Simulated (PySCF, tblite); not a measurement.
**C₃H₅BrO₃Si: geometry, infrared bands and NMR shifts**

Aim: predict the infrared bands and NMR shifts of C₃H₅BrO₃Si (`O=C1OC[C@@H]([SiH2]Br)O1`).

The runs use tblite 0.8.0 and PySCF 2.14.0, with density-fitted response routines of our own; the level of theory stands in each step. All values are computed, except where a source is named. Atoms count from 0, in the outputs and in this text.

**1. The molecule as given**

13 atoms, charge 0, multiplicity 1; geometry from: force field or distance geometry start.

Bonds of the start (Å): O0–C1 1.23, C1–O2 1.35, O2–C3 1.43, C3–C4 1.52, C4–Si5 1.89, Si5–Br6 2.22, C4–O7 1.44, O7–C1 1.37, C3–H8 1.08, C3–H9 1.09, C4–H10 1.09, Si5–H11 1.48, Si5–H12 1.50.

**2. Geometry optimisation with GFN2-xTB**

What the job is given:

```
{"job": {"kind": "relax", "xc": "GFN2-xTB", "basis": "xTB"}, "charge": 0, "multiplicity": 1}
O      2.916600    -1.190000     0.501100
C      1.919600    -0.502100     0.263400
O      1.618000     0.017300    -0.940900
C      0.529600     0.927300    -0.746500
C     -0.140400     0.387000     0.510100
Si    -1.604600    -0.766300     0.208800
Br    -3.240900     0.397700    -0.734000
O      0.983600    -0.173700     1.206300
H     -0.098900     0.959400    -1.627100
H      0.953300     1.915000    -0.568300
H     -0.517500     1.226000     1.097800
H     -1.219700    -1.879300    -0.694600
H     -2.103100    -1.318000     1.506400
```

The run is started by

```sh
OMP_NUM_THREADS=1 python probes_run.py task.json out
```

One launch serves the whole session: the jobs run in the order shown.

What it wrote:

```text
step      E/eV     max force
  0    -736.17534    3.863
  1    -736.21731    5.661
  2    -736.35956    0.656
  3    -736.37752    0.470
  4    -736.41341    0.447
  5    -736.43130    0.465
  6    -736.44843    0.199
  7    -736.45274    0.154
  8    -736.45584    0.137
  9    -736.45852    0.158
 10    -736.46245    0.173
 11    -736.46631    0.143
 12    -736.46964    0.148
 13    -736.47219    0.167
 14    -736.47450    0.157
 15    -736.47681    0.127
 16    -736.47908    0.115
 17    -736.48083    0.102
 18    -736.48188    0.083
 19    -736.48256    0.062
 20    -736.48324    0.077
 21    -736.48404    0.073
 22    -736.48484    0.067
 23    -736.48544    0.061
 24    -736.48583    0.051
 25    -736.48609    0.040
 26    -736.48628    0.031
 27    -736.48641    0.024
 28    -736.48649    0.022
 29    -736.48653    0.018
 30    -736.48655    0.010
 31    -736.48657    0.012
 32    -736.48659    0.015
 33    -736.48661    0.017
 34    -736.48664    0.017
 35    -736.48667    0.013
 36    -736.48669    0.012
 37    -736.48671    0.013
 38    -736.48673    0.011
 39    -736.48675    0.014
 40    -736.48677    0.014
 41    -736.48680    0.017
 42    -736.48683    0.019
 43    -736.48686    0.014
 44    -736.48690    0.015
 45    -736.48693    0.015
 46    -736.48697    0.017
 47    -736.48701    0.018
 48    -736.48705    0.018
 49    -736.48710    0.024
 50    -736.48717    0.026
 51    -736.48724    0.024
 52    -736.48729    0.017
 53    -736.48731    0.013
 54    -736.48734    0.017
 55    -736.48739    0.025
 56    -736.48744    0.021
 57    -736.48747    0.017
 58    -736.48750    0.014
 59    -736.48751    0.013
 60    -736.48753    0.017
 61    -736.48756    0.013
 62    -736.48758    0.017
 63    -736.48761    0.017
 64    -736.48764    0.015
 65    -736.48768    0.016
 66    -736.48771    0.017
 67    -736.48773    0.013
 68    -736.48775    0.013
 69    -736.48777    0.011
 70    -736.48779    0.011
 71    -736.48780    0.009
```

The steps of the relaxation: (not every step is listed)

| step | energy from step 0 (eV) | largest force (eV/Å) |
| --- | --- | --- |
| 0 | 0.0000 | 3.8625 |
| 1 | -0.0420 | 5.6611 |
| 2 | -0.1842 | 0.6562 |
| 3 | -0.2022 | 0.4704 |
| 4 | -0.2381 | 0.4467 |
| 5 | -0.2560 | 0.4647 |
| 6 | -0.2731 | 0.1991 |
| 7 | -0.2774 | 0.1539 |
| 8 | -0.2805 | 0.1374 |
| 13 | -0.2968 | 0.1666 |
| 18 | -0.3065 | 0.0830 |
| 23 | -0.3101 | 0.0606 |
| 28 | -0.3111 | 0.0220 |
| 33 | -0.3113 | 0.0166 |
| 38 | -0.3114 | 0.0111 |
| 43 | -0.3115 | 0.0142 |
| 48 | -0.3117 | 0.0185 |
| 53 | -0.3120 | 0.0135 |
| 58 | -0.3122 | 0.0143 |
| 63 | -0.3123 | 0.0169 |
| 66 | -0.3124 | 0.0173 |
| 67 | -0.3124 | 0.0128 |
| 68 | -0.3124 | 0.0127 |
| 69 | -0.3124 | 0.0110 |
| 70 | -0.3125 | 0.0107 |
| 71 | -0.3125 | 0.0087 |

Distances of close pairs at the start and the end, largest changes first:

| bond | before (Å) | after (Å) | change (Å) |
| --- | --- | --- | --- |
| O0–C1 | 1.234 | 1.185 | -0.050 |
| Si5–H12 | 1.496 | 1.450 | -0.046 |
| Si5–H11 | 1.484 | 1.453 | -0.031 |
| C1–O7 | 1.369 | 1.342 | -0.027 |
| C4–Si5 | 1.888 | 1.910 | +0.022 |
| O2–C3 | 1.432 | 1.415 | -0.017 |
| C3–C4 | 1.523 | 1.539 | +0.016 |
| C3–H8 | 1.082 | 1.094 | +0.012 |

The final coordinates are the input of the step that follows.

**3. Harmonic vibrations with GFN2-xTB**

What the job is given:

```
{"job": {"kind": "ir", "xc": "GFN2-xTB", "basis": "xTB"}, "charge": 0, "multiplicity": 1}
O      2.853103    -1.203890     0.512207
C      1.911464    -0.520500     0.288883
O      1.738943     0.204717    -0.828118
C      0.534401     0.943789    -0.762128
C     -0.151719     0.417288     0.510631
Si    -1.607133    -0.789704     0.237885
Br    -3.200232     0.414058    -0.705110
O      0.863155    -0.388672     1.116322
H     -0.036826     0.761961    -1.677548
H      0.772705     2.011471    -0.704085
H     -0.383912     1.233281     1.201447
H     -1.214672    -1.804911    -0.725206
H     -2.083664    -1.278403     1.517093
```

What it wrote:

```text
mode    cm-1     km/mol
  1      28.7     10.13
  2      34.8     14.50
  3      82.0     12.50
  4     149.1      2.25
  5     224.9      2.93
  6     262.9      4.93
  7     441.4     17.30
  8     465.4     59.85
  9     503.1     30.89
 10     553.1      4.40
 11     666.5     54.70
 12     687.3     12.70
 13     704.8     88.68
 14     705.8    360.19
 15     749.2    218.86
 16     766.0     90.55
 17     935.6     19.15
 18     994.1     17.41
 19    1031.6     48.81
 20    1050.3     88.24
 21    1085.4    218.06
 22    1098.4    269.49
 23    1154.1      4.18
 24    1232.2     33.62
 25    1251.0      4.09
 26    1297.4     22.39
 27    1489.0      3.48
 28    1858.1    850.30
 29    2357.4    201.65
 30    2388.4    176.24
 31    2924.6     17.98
 32    2934.6     23.82
 33    2957.8     20.67
```

The strongest bands and the atoms that carry them (share of the mass-weighted mode):

| cm⁻¹ | km/mol | atoms |
| --- | --- | --- |
| 706 | 360.2 | H11 43 %, H12 34 % |
| 749 | 218.9 | H11 49 %, H12 45 % |
| 766 | 90.5 | C3 27 %, O7 21 %, C4 18 % |
| 1085 | 218.1 | O2 28 %, C3 25 %, C4 17 %, O7 15 % |
| 1098 | 269.5 | C1 41 %, O2 20 %, C3 14 %, O7 13 % |
| 1858 | 850.3 | C1 64 %, O0 36 % |
| 2357 | 201.7 | H11 96 % |
| 2388 | 176.2 | H12 96 % |

**4. Shielding tensors: PBE0/pcSseg-1**

Settings changed since step 3:

```diff
@@ -1,2 +1,2 @@
-{"job": {"kind": "ir", "xc": "GFN2-xTB", "basis": "xTB"}, "charge": 0, "multiplicity": 1}
+{"job": {"kind": "nmr", "xc": "PBE0", "basis": "pcSseg-1"}, "charge": 0, "multiplicity": 1}
 O      2.853103    -1.203890     0.512207
```

Method: GIAO PBE0/pcSseg-1 NMR shielding, non-relativistic, gas phase.

What it wrote:

```text
coarse grid: 57184 points
cycle   1  E = -3205.3966910376  dE =  3.194e-01  |g| = 1.207e+00  |ddm| = 3.478e+00
cycle   2  E = -3205.0119558936  dE =  3.847e-01  |g| = 1.797e+00  |ddm| = 1.608e+00
cycle   3  E = -3205.5605528146  dE = -5.486e-01  |g| = 4.010e-01  |ddm| = 1.236e+00
cycle   4  E = -3205.5847096137  dE = -2.416e-02  |g| = 1.577e-01  |ddm| = 3.007e-01
cycle   5  E = -3205.5887267087  dE = -4.017e-03  |g| = 2.820e-02  |ddm| = 9.245e-02
cycle   6  E = -3205.5888358642  dE = -1.092e-04  |g| = 6.612e-03  |ddm| = 1.850e-02
cycle   7  E = -3205.5888432720  dE = -7.408e-06  |g| = 2.297e-03  |ddm| = 5.882e-03
final grid: 119112 points
cycle   8  E = -3205.5888519101  dE =  1.382e-06  |g| = 3.568e-03  |ddm| = 4.105e-03
cycle   9  E = -3205.5888473931  dE =  4.517e-06  |g| = 6.106e-03  |ddm| = 6.040e-03
cycle  10  E = -3205.5888543350  dE = -6.942e-06  |g| = 6.128e-04  |ddm| = 3.774e-03
cycle  11  E = -3205.5888544061  dE = -7.110e-08  |g| = 7.036e-05  |ddm| = 3.791e-04
cycle  12  E = -3205.5888544068  dE = -7.753e-10  |g| = 1.772e-05  |ddm| = 4.963e-05
converged SCF energy = -3205.5888544068

GIAO shielding tensors (ppm)
atom      isotropic    diamagn.    paramagn.     s11        s22        s33       span
  0 O       34.686     395.748    -361.062   -130.901    -85.808    320.766    451.667
  1 C       27.916     248.233    -220.317    -61.260     24.568    120.440    181.701
  2 O      192.240     396.535    -204.295     56.033    204.878    315.810    259.776
  3 C      119.846     247.079    -127.233     90.181    102.259    167.099     76.917
  4 C      118.470     253.029    -134.559     85.694     95.297    174.418     88.724
  5 Si     373.482     877.931    -504.449    353.439    371.890    395.117     41.679
  6 Br    2818.431    3124.740    -306.309   2704.659   2852.994   2897.640    192.980
  7 O      193.184     399.638    -206.454     59.830    199.991    319.731    259.902
  8 H       27.011      29.973      -2.963     22.371     27.268     31.394      9.023
  9 H       26.933      29.114      -2.181     22.588     26.107     32.103      9.515
 10 H       27.148      30.852      -3.704     23.957     26.945     30.542      6.585
 11 H       26.711      28.441      -1.730     22.366     25.638     32.130      9.764
 12 H       26.469      27.645      -1.176     21.732     25.202     32.472     10.740
```

It took 60 s on 1 thread of Arm Neoverse N1, shared host; peak memory 0.79 GiB.

Shifts follow as δ = σ(reference) − σ, with reference shieldings (ppm) from runs at the same level and on the same kind of geometry: 1H TMS 31.72, 13C TMS 186.9, 29Si TMS 349.2, 17O H2O 336.1, 79Br HBr 2622. The references are single molecules in the gas phase, so shifts against H2O, NH3, PH3, H3PO4 or CFCl3 are not on the usual liquid scales and can be off by tens of ppm.

| atoms | environment | σ (ppm) | δ (ppm) | δ scaled to CDCl3 |
| --- | --- | --- | --- | --- |
| C1 | carbonate carbon | 27.9 | 159.0 | 153.3 |
| C4 | sp3 CH bonded to O and Si | 118.5 | 68.5 | 64.9 |
| C3 | sp3 CH2 bonded to O | 119.8 | 67.1 | 63.6 |
| H12 | hydrogen on a silicon bonded to C, Br | 26.47 | 5.25 | – |
| H11 | hydrogen on a silicon bonded to C, Br | 26.71 | 5.01 | – |
| H9 | hydrogen on an sp3 CH2 bonded to O | 26.93 | 4.78 | 4.62 |
| H8 | hydrogen on an sp3 CH2 bonded to O | 27.01 | 4.71 | 4.54 |
| H10 | hydrogen on an sp3 CH bonded to O and Si | 27.15 | 4.57 | 4.41 |
| O0 | carbonate carbonyl oxygen | 34.7 | 301.4 | – |
| O2 | carbonate alkoxy oxygen | 192.2 | 143.8 | – |
| O7 | carbonate alkoxy oxygen | 193.2 | 142.9 | – |
| Si5 | silicon bonded to C, Br, 2 H | 373.5 | -24.3 | – |
| Br6 | bromine bonded to Si | 2818 | -196 | – |

The scaled column applies a straight-line fit of computed shieldings to shifts measured in CDCl3, with any fitted terms for Cl, Br or S neighbours (root-mean-square error 0.16 ppm for H, 1.9 ppm for C).

Charges from the same density, by scheme (e):

| atoms | Mulliken | IAO | Hirshfeld | ESP fit |
| --- | --- | --- | --- | --- |
| O0 | -0.39 | -0.45 | -0.28 | -0.57 |
| C1 | 0.69 | 0.66 | 0.25 | 0.93 |
| O2 | -0.45 | -0.34 | -0.11 | -0.42 |
| C3 | 0.10 | -0.07 | 0.01 | 0.13 |
| C4 | -0.27 | -0.22 | -0.05 | -0.13 |
| Si5 | 0.74 | 0.73 | 0.34 | 0.07 |
| Br6 | -0.36 | -0.26 | -0.10 | -0.13 |
| O7 | -0.45 | -0.34 | -0.11 | -0.34 |

Mayer bond orders: O0–C1 2.05, C1–O2 1.07, O2–C3 0.88, C3–C4 1.02, C4–Si5 0.84, Si5–Br6 0.93, C4–O7 0.84, O7–C1 1.05.

Ring of atoms C1, O2, C3, C4, O7: NICS(0) -7.6, NICS(1) -2.4, NICS(1)zz -4.6 ppm (means of both faces).

**5. What came out**

```
                                 quantity                             value
strongest single infrared mode (GFN2-xTB)             1858 cm⁻¹, 850 km/mol
             zero-point energy (GFN2-xTB)                     50.1 kcal/mol
   13C shifts against TMS (PBE0/pcSseg-1)             159.0, 68.5, 67.1 ppm
    1H shifts against TMS (PBE0/pcSseg-1)  5.25, 5.01, 4.78, 4.71, 4.57 ppm
   17O shifts against H2O (PBE0/pcSseg-1)           301.4, 143.8, 142.9 ppm
  29Si shifts against TMS (PBE0/pcSseg-1)                         -24.3 ppm
  79Br shifts against HBr (PBE0/pcSseg-1)                          -196 ppm
```

In words: Over 71 steps the energy fell by 0.312 eV; of the close pairs, O0–C1 changed most, 1.234 to 1.185 Å. All 33 modes are real, so the xTB geometry is a minimum. The strongest single mode, at 1858 cm⁻¹, moves mainly C1 and O0. Unscaled tight-binding wavenumbers are off by several per cent, some by more. Its intensities can rank the bands wrongly. At PBE0/pcSseg-1: The widest tensor belongs to O0: span 452 ppm, with a paramagnetic part of -361 ppm. Spin-orbit coupling is left out, which matters for shieldings and couplings at and beside the heavy atoms.
